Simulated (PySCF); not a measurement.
# C₃H₆AlFS: NMR shifts at several levels of theory, part 2 of 2

PySCF 2.14.0. Atoms count from 0. Earlier steps stand in the parts before.

### Step 8. Nuclear shieldings: CAM-B3LYP/pcSseg-1

Job settings and geometry (Å):

```
{"job": {"kind": "nmr", "xc": "CAM-B3LYP", "basis": "pcSseg-1", "pop": false}, "charge": 0, "multiplicity": 1}
C     -2.071641    -0.270514     0.473378
Al    -0.774879     0.401808    -0.815927
S      0.762105    -1.127754    -1.566559
C      2.010799    -0.606406    -0.470057
C      1.914156     0.413074     0.378214
F      0.702176     1.118295     0.390296
H     -1.583983    -0.876484     1.254460
H     -2.808800    -0.924537    -0.023234
H     -2.636618     0.536716     0.967840
H     -1.029724     1.636963    -1.777684
H      2.954688    -1.159030    -0.485127
H      2.613239     0.830509     1.097367
```

Level: GIAO CAM-B3LYP/pcSseg-1 NMR shielding, non-relativistic, gas phase.

Output:

```text
coarse grid: 11312 points
cycle   1  E = -858.1760552377  dE =  5.838e-01  |g| = 5.108e-01  |ddm| = 3.078e+00
cycle   2  E = -858.1812606007  dE = -5.205e-03  |g| = 5.416e-01  |ddm| = 9.086e-01
cycle   3  E = -858.2426350339  dE = -6.137e-02  |g| = 5.897e-02  |ddm| = 4.532e-01
cycle   4  E = -858.2432969715  dE = -6.619e-04  |g| = 2.985e-02  |ddm| = 6.293e-02
cycle   5  E = -858.2434884492  dE = -1.915e-04  |g| = 6.155e-03  |ddm| = 2.546e-02
cycle   6  E = -858.2434997709  dE = -1.132e-05  |g| = 1.676e-03  |ddm| = 8.774e-03
cycle   7  E = -858.2435006031  dE = -8.322e-07  |g| = 5.307e-04  |ddm| = 2.577e-03
final grid: 101096 points
cycle   8  E = -858.2915484857  dE = -1.651e-05  |g| = 4.700e-03  |ddm| = 1.060e-02
cycle   9  E = -858.2915471265  dE =  1.359e-06  |g| = 5.739e-03  |ddm| = 6.127e-03
cycle  10  E = -858.2915527419  dE = -5.615e-06  |g| = 4.607e-04  |ddm| = 3.173e-03
cycle  11  E = -858.2915527769  dE = -3.497e-08  |g| = 1.446e-04  |ddm| = 4.062e-04
cycle  12  E = -858.2915527815  dE = -4.610e-09  |g| = 4.534e-05  |ddm| = 1.469e-04
cycle  13  E = -858.2915527819  dE = -4.818e-10  |g| = 1.206e-05  |ddm| = 5.856e-05
converged SCF energy = -858.2915527819

GIAO shielding tensors (ppm)
atom      isotropic    diamagn.    paramagn.     s11        s22        s33       span
  0 C      190.887     251.249     -60.361    187.990    189.181    195.492      7.502
  1 Al     360.935     795.074    -434.140    290.407    338.586    453.811    163.403
  2 S      596.654    1058.894    -462.240    406.145    666.133    717.682    311.537
  3 C       48.750     259.353    -210.603    -66.926     61.607    151.568    218.493
  4 C       21.347     249.661    -228.314    -71.745     54.376     81.410    153.154
  5 F      337.767     477.826    -140.060    307.795    350.120    355.385     47.590
  6 H       31.715      31.448       0.266     27.200     30.198     37.745     10.544
  7 H       31.763      29.093       2.670     27.608     28.834     38.848     11.240
  8 H       31.651      29.590       2.061     27.398     28.415     39.140     11.741
  9 H       26.586      28.549      -1.963     23.447     24.137     32.173      8.726
 10 H       25.036      28.383      -3.346     22.117     24.225     28.767      6.651
 11 H       23.937      28.802      -4.865     21.751     24.158     25.901      4.150
```

Run time: 20 s. Hardware: 1 thread of Arm Neoverse V1, shared host; peak memory 0.81 GiB.

In short: δ C4 161.1, C3 133.7, C0 -8.4, Al1 124.9, H11 7.39, H10 6.29 ppm.

### Step 9. Nuclear shieldings: wB97X-D/pcSseg-1

The job, as its differences from that of step 8:

```diff
@@ -1,2 +1,2 @@
-{"job": {"kind": "nmr", "xc": "CAM-B3LYP", "basis": "pcSseg-1", "pop": false}, "charge": 0, "multiplicity": 1}
+{"job": {"kind": "nmr", "xc": "wB97X-D", "basis": "pcSseg-1", "pop": false}, "charge": 0, "multiplicity": 1}
 C     -2.071641    -0.270514     0.473378
```

Level: GIAO wB97X-D/pcSseg-1 NMR shielding, non-relativistic, gas phase.

Output:

```text
coarse grid: 11312 points
cycle   1  E = -858.1699473461  dE =  6.011e-01  |g| = 5.052e-01  |ddm| = 3.064e+00
cycle   2  E = -858.1915934956  dE = -2.165e-02  |g| = 4.805e-01  |ddm| = 8.735e-01
cycle   3  E = -858.2383501046  dE = -4.676e-02  |g| = 5.565e-02  |ddm| = 3.947e-01
cycle   4  E = -858.2390114136  dE = -6.613e-04  |g| = 2.798e-02  |ddm| = 6.843e-02
cycle   5  E = -858.2391823280  dE = -1.709e-04  |g| = 6.936e-03  |ddm| = 2.854e-02
cycle   6  E = -858.2391963891  dE = -1.406e-05  |g| = 1.944e-03  |ddm| = 1.158e-02
cycle   7  E = -858.2391977555  dE = -1.366e-06  |g| = 1.026e-03  |ddm| = 3.530e-03
final grid: 101096 points
cycle   8  E = -858.2870075013  dE = -1.173e-04  |g| = 6.877e-03  |ddm| = 2.926e-02
cycle   9  E = -858.2870077035  dE = -2.022e-07  |g| = 7.222e-03  |ddm| = 8.096e-03
cycle  10  E = -858.2870146739  dE = -6.970e-06  |g| = 7.114e-04  |ddm| = 3.577e-03
cycle  11  E = -858.2870147705  dE = -9.668e-08  |g| = 2.344e-04  |ddm| = 8.739e-04
cycle  12  E = -858.2870147843  dE = -1.380e-08  |g| = 7.984e-05  |ddm| = 3.936e-04
cycle  13  E = -858.2870147862  dE = -1.870e-09  |g| = 2.378e-05  |ddm| = 1.048e-04
cycle  14  E = -858.2870147864  dE = -2.055e-10  |g| = 7.496e-06  |ddm| = 4.891e-05
converged SCF energy = -858.2870147864

GIAO shielding tensors (ppm)
atom      isotropic    diamagn.    paramagn.     s11        s22        s33       span
  0 C      192.901     252.648     -59.747    190.449    191.179    197.074      6.625
  1 Al     372.274     795.061    -422.787    304.400    348.226    464.197    159.797
  2 S      611.158    1058.782    -447.624    426.046    677.767    729.661    303.615
  3 C       54.679     260.059    -205.381    -56.765     66.834    153.966    210.731
  4 C       25.757     249.838    -224.081    -65.832     57.850     85.252    151.084
  5 F      336.446     477.465    -141.019    303.188    351.205    354.945     51.757
  6 H       31.747      31.612       0.134     27.158     30.216     37.866     10.708
  7 H       31.788      29.124       2.663     27.553     28.798     39.012     11.459
  8 H       31.686      29.653       2.033     27.372     28.408     39.277     11.905
  9 H       26.656      28.565      -1.909     23.514     24.216     32.238      8.724
 10 H       25.118      28.418      -3.300     22.145     24.297     28.913      6.768
 11 H       23.985      28.770      -4.785     21.772     24.278     25.906      4.134
```

It took 22 s on 1 thread of Arm Neoverse V1, shared host; peak memory 0.8 GiB.

In short: δ C4 158.8, C3 129.9, C0 -8.4, Al1 120.0, H11 7.39, H10 6.26 ppm.

### Step 10. NMR shieldings: LC-wPBE/pcSseg-1

The job, as its differences from that of step 9:

```diff
@@ -1,2 +1,2 @@
-{"job": {"kind": "nmr", "xc": "wB97X-D", "basis": "pcSseg-1", "pop": false}, "charge": 0, "multiplicity": 1}
+{"job": {"kind": "nmr", "xc": "LC-wPBE", "basis": "pcSseg-1", "pop": false}, "charge": 0, "multiplicity": 1}
 C     -2.071641    -0.270514     0.473378
```

Method: GIAO LC-wPBE/pcSseg-1 NMR shielding, non-relativistic, gas phase.

Output:

```text
coarse grid: 11312 points
cycle   1  E = -857.8977885619  dE =  6.558e-01  |g| = 5.106e-01  |ddm| = 3.050e+00
cycle   2  E = -857.9345655625  dE = -3.678e-02  |g| = 4.363e-01  |ddm| = 8.143e-01
cycle   3  E = -857.9710063598  dE = -3.644e-02  |g| = 6.410e-02  |ddm| = 3.378e-01
cycle   4  E = -857.9719290561  dE = -9.227e-04  |g| = 3.216e-02  |ddm| = 8.506e-02
cycle   5  E = -857.9721581492  dE = -2.291e-04  |g| = 8.094e-03  |ddm| = 3.572e-02
cycle   6  E = -857.9721798409  dE = -2.169e-05  |g| = 2.049e-03  |ddm| = 1.501e-02
cycle   7  E = -857.9721819501  dE = -2.109e-06  |g| = 1.332e-03  |ddm| = 4.607e-03
final grid: 101096 points
cycle   8  E = -858.0351256048  dE = -4.324e-05  |g| = 1.163e-02  |ddm| = 2.318e-02
cycle   9  E = -858.0351229138  dE =  2.691e-06  |g| = 1.160e-02  |ddm| = 1.151e-02
cycle  10  E = -858.0351426180  dE = -1.970e-05  |g| = 1.076e-03  |ddm| = 5.488e-03
cycle  11  E = -858.0351427693  dE = -1.514e-07  |g| = 2.069e-04  |ddm| = 7.824e-04
cycle  12  E = -858.0351427712  dE = -1.899e-09  |g| = 9.283e-05  |ddm| = 2.741e-04
cycle  13  E = -858.0351427737  dE = -2.431e-09  |g| = 1.875e-05  |ddm| = 1.221e-04
cycle  14  E = -858.0351427739  dE = -1.942e-10  |g| = 1.137e-05  |ddm| = 4.556e-05
converged SCF energy = -858.0351427739

GIAO shielding tensors (ppm)
atom      isotropic    diamagn.    paramagn.     s11        s22        s33       span
  0 C      196.760     252.966     -56.206    194.257    195.076    200.947      6.691
  1 Al     370.327     794.990    -424.663    299.554    349.294    462.132    162.578
  2 S      632.490    1058.648    -426.158    439.707    697.180    760.581    320.874
  3 C       54.871     260.004    -205.133    -62.330     66.770    160.171    222.501
  4 C       26.847     250.113    -223.265    -68.623     60.098     89.067    157.690
  5 F      343.247     476.742    -133.495    311.005    354.841    363.895     52.890
  6 H       31.689      31.542       0.147     26.946     30.085     38.037     11.091
  7 H       31.732      29.055       2.677     27.346     28.603     39.245     11.899
  8 H       31.635      29.579       2.056     27.213     28.240     39.454     12.241
  9 H       26.680      28.482      -1.802     23.550     24.245     32.246      8.696
 10 H       24.977      28.454      -3.477     21.991     24.368     28.572      6.581
 11 H       24.022      28.764      -4.742     21.673     24.373     26.021      4.348
```

It took 31 s on 1 thread of Arm Neoverse V1, shared host; peak memory 0.78 GiB.

This run: δ C4 161.7, C3 133.7, C0 -8.2, Al1 119.2, H11 7.30, H10 6.35 ppm.

### Step 11. NMR shieldings: PBE0/6-31G

The job, as its differences from that of step 10:

```diff
@@ -1,2 +1,2 @@
-{"job": {"kind": "nmr", "xc": "LC-wPBE", "basis": "pcSseg-1", "pop": false}, "charge": 0, "multiplicity": 1}
+{"job": {"kind": "nmr", "xc": "PBE0", "basis": "6-31G", "pop": true}, "charge": 0, "multiplicity": 1}
 C     -2.071641    -0.270514     0.473378
```

Method: GIAO PBE0/6-31G NMR shielding, non-relativistic, gas phase.

Output:

```text
coarse grid: 11312 points
cycle   1  E = -857.7750921618  dE =  6.155e-01  |g| = 4.864e-01  |ddm| = 3.254e+00
cycle   2  E = -857.7328578453  dE =  4.223e-02  |g| = 6.339e-01  |ddm| = 1.354e+00
cycle   3  E = -857.8400376397  dE = -1.072e-01  |g| = 8.632e-02  |ddm| = 7.627e-01
cycle   4  E = -857.8418394343  dE = -1.802e-03  |g| = 3.731e-02  |ddm| = 1.210e-01
cycle   5  E = -857.8422076493  dE = -3.682e-04  |g| = 9.454e-03  |ddm| = 4.705e-02
cycle   6  E = -857.8422298835  dE = -2.223e-05  |g| = 3.069e-03  |ddm| = 1.329e-02
cycle   7  E = -857.8422320288  dE = -2.145e-06  |g| = 5.880e-04  |ddm| = 3.644e-03
final grid: 101096 points
cycle   8  E = -857.7907114886  dE = -5.518e-06  |g| = 9.222e-03  |ddm| = 2.104e-02
cycle   9  E = -857.7906902123  dE =  2.128e-05  |g| = 1.301e-02  |ddm| = 2.479e-02
cycle  10  E = -857.7907339805  dE = -4.377e-05  |g| = 6.972e-04  |ddm| = 1.530e-02
cycle  11  E = -857.7907340946  dE = -1.141e-07  |g| = 1.616e-04  |ddm| = 7.478e-04
cycle  12  E = -857.7907341005  dE = -5.945e-09  |g| = 7.173e-05  |ddm| = 2.683e-04
cycle  13  E = -857.7907341017  dE = -1.183e-09  |g| = 2.645e-05  |ddm| = 9.735e-05
cycle  14  E = -857.7907341019  dE = -2.099e-10  |g| = 3.405e-06  |ddm| = 3.945e-05
converged SCF energy = -857.7907341019

GIAO shielding tensors (ppm)
atom      isotropic    diamagn.    paramagn.     s11        s22        s33       span
  0 C      202.850     251.692     -48.842    196.229    203.656    208.664     12.435
  1 Al     421.626     795.845    -374.220    354.505    415.986    494.386    139.881
  2 S      676.912    1058.880    -381.969    507.117    740.341    783.277    276.159
  3 C       80.523     265.345    -184.822    -19.012     87.667    172.913    191.925
  4 C       52.508     254.124    -201.615    -29.652     82.594    104.583    134.236
  5 F      344.911     477.389    -132.478    302.130    362.277    370.327     68.197
  6 H       32.801      30.313       2.488     27.663     31.400     39.340     11.676
  7 H       32.979      29.631       3.348     28.523     29.805     40.608     12.086
  8 H       32.655      29.875       2.780     28.050     29.429     40.485     12.435
  9 H       26.878      29.012      -2.134     23.735     24.367     32.532      8.797
 10 H       26.159      28.676      -2.517     22.588     25.506     30.383      7.795
 11 H       24.827      28.277      -3.450     22.327     25.625     26.528      4.200
```

Run time: 7.6 s. Hardware: 1 thread of Arm Neoverse V1, shared host; peak memory 0.45 GiB.

In short: δ C4 147.0, C3 119.0, C0 -3.3, Al1 121.0, H11 7.79, H10 6.45 ppm.

### Step 12. Nuclear shieldings: PBE0/STO-3G

The job, as its differences from that of step 11:

```diff
@@ -1,2 +1,2 @@
-{"job": {"kind": "nmr", "xc": "PBE0", "basis": "6-31G", "pop": true}, "charge": 0, "multiplicity": 1}
+{"job": {"kind": "nmr", "xc": "PBE0", "basis": "STO-3G", "pop": true}, "charge": 0, "multiplicity": 1}
 C     -2.071641    -0.270514     0.473378
```

Method: GIAO PBE0/STO-3G NMR shielding, non-relativistic, gas phase.

Output:

```text
coarse grid: 11312 points
cycle   1  E = -847.7528509955  dE =  2.133e-01  |g| = 4.780e-01  |ddm| = 4.373e+00
cycle   2  E = -847.6971601558  dE =  5.569e-02  |g| = 6.274e-01  |ddm| = 1.778e+00
cycle   3  E = -847.8371779251  dE = -1.400e-01  |g| = 1.084e-01  |ddm| = 1.160e+00
cycle   4  E = -847.8416847438  dE = -4.507e-03  |g| = 2.821e-02  |ddm| = 2.295e-01
cycle   5  E = -847.8419087104  dE = -2.240e-04  |g| = 1.468e-02  |ddm| = 5.889e-02
cycle   6  E = -847.8419756339  dE = -6.692e-05  |g| = 2.785e-03  |ddm| = 2.138e-02
cycle   7  E = -847.8419782650  dE = -2.631e-06  |g| = 3.470e-04  |ddm| = 4.233e-03
final grid: 101096 points
cycle   8  E = -847.8061567392  dE = -3.703e-06  |g| = 5.498e-03  |ddm| = 1.645e-02
cycle   9  E = -847.8061523671  dE =  4.372e-06  |g| = 6.442e-03  |ddm| = 1.858e-02
cycle  10  E = -847.8061673945  dE = -1.503e-05  |g| = 4.711e-04  |ddm| = 1.073e-02
cycle  11  E = -847.8061674847  dE = -9.029e-08  |g| = 1.163e-04  |ddm| = 9.880e-04
cycle  12  E = -847.8061674888  dE = -4.051e-09  |g| = 4.333e-05  |ddm| = 2.014e-04
cycle  13  E = -847.8061674894  dE = -5.789e-10  |g| = 7.545e-06  |ddm| = 6.048e-05
converged SCF energy = -847.8061674894

GIAO shielding tensors (ppm)
atom      isotropic    diamagn.    paramagn.     s11        s22        s33       span
  0 C      236.550     247.547     -10.997    229.457    237.883    242.311     12.854
  1 Al     369.476     784.344    -414.868    323.373    382.062    402.992     79.619
  2 S      752.105    1046.211    -294.106    501.251    858.636    896.429    395.178
  3 C      120.523     256.065    -135.542     28.813    123.816    208.940    180.127
  4 C      114.855     259.306    -144.451     41.706    149.509    153.350    111.644
  5 F      436.072     455.094     -19.022    372.266    465.483    470.468     98.203
  6 H       33.032      32.741       0.291     27.765     31.418     39.914     12.148
  7 H       33.064      29.982       3.082     28.241     29.667     41.284     13.043
  8 H       32.905      30.480       2.426     28.223     29.330     41.163     12.939
  9 H       30.061      31.857      -1.796     27.285     27.769     35.129      7.844
 10 H       26.970      29.225      -2.255     24.510     27.110     29.289      4.779
 11 H       26.690      30.373      -3.682     24.383     26.088     29.599      5.215
```

Wall time 4 s (1 thread of Arm Neoverse V1, shared host); peak memory 0.4 GiB.

This run: δ C4 119.8, C3 114.2, C0 -1.9, Al1 105.6, H11 5.91, H10 5.64 ppm.

### Step 13. Comparing the runs: NMR shifts

Shifts (ppm) of some atoms, chosen among heavy atoms and hydrogens apart, with basis size and wall time:

```
               run     C4     C3   H11    H9    Al1    S2      F5  functions   time
     PBE0/pcSseg-1  157.8  127.7  7.47  4.86  122.5  -110  -152.2        146   17 s
 mPW1PW91/pcSseg-1  157.9  128.2  7.47  4.81  120.2  -110  -152.5        146   15 s
     WP04/pcSseg-1  160.8  132.1  7.38  3.90   97.1   -82  -156.8        146   15 s
    B97-2/pcSseg-1  154.8  125.1  7.46  4.68  115.4  -107  -153.3        146   15 s
BHandHLYP/pcSseg-1  158.6  133.7  7.41  4.57  113.5  -123  -146.0        146   14 s
CAM-B3LYP/pcSseg-1  161.1  133.7  7.39  4.74  124.9  -109  -148.7        146   20 s
  wB97X-D/pcSseg-1  158.8  129.9  7.39  4.72  120.0  -117  -149.3        146   22 s
  LC-wPBE/pcSseg-1  161.7  133.7  7.30  4.65  119.2  -139  -137.4        146   31 s
        PBE0/6-31G  147.0  119.0  7.79  5.73  121.0  -136  -167.6         74  7.6 s
       PBE0/STO-3G  119.8  114.2  5.91  2.54  105.6  -127  -131.7         44    4 s
```

### Step 14. What came out

What follows sums up all 2 parts.

| quantity | value |
| --- | --- |
| point group | C1 |
| rotational constants (main isotopes) | 3.14, 2.04, 1.45 GHz |
| ¹³C shifts against TMS (PBE0/pcSseg-1) | 157.8, 127.7, -8.1 ppm |
| ¹H shifts against TMS (PBE0/pcSseg-1, means over atoms taken as alike) | 7.47, 6.25, 4.86, -0.35 ppm |
| ²⁷Al shifts against AlH4- (PBE0/pcSseg-1) | 122.5 ppm |
| ³³S shifts against CS2 (PBE0/pcSseg-1) | -110 ppm |
| ¹⁹F shifts against CFCl3 (PBE0/pcSseg-1) | -152.2 ppm |
| range of the shift of S2 (minimal bases aside) | -139 to -82 ppm |
| property runs in this session | 10, of which 0 failed and 1 gave unsound results |

Single values in the summary come from the first sound run of each kind (PBE0/pcSseg-1), which need not be the best level. The start of the PBE0/def2-SVP relaxation was shaken at random by about 0.01 Å, so part of the energy gained, and of the first lengths quoted, undoes that. The optimisation took 20 steps and gained 0.256 eV; among the close pairs (by a distance rule), C3–H10 changed most, from 1.036 to 1.094 Å. No frequency check was run at this level, so the end point may be a saddle. At PBE0/pcSseg-1: The widest tensor belongs to S2: span 280 ppm, with a paramagnetic part of -453 ppm. Leaving out the minimal-basis runs, which are unusable for shieldings: In ppm, S2 moves most: its shift spreads over 57 ppm, from -139 (LC-wPBE/pcSseg-1) to -82 (WP04/pcSseg-1).
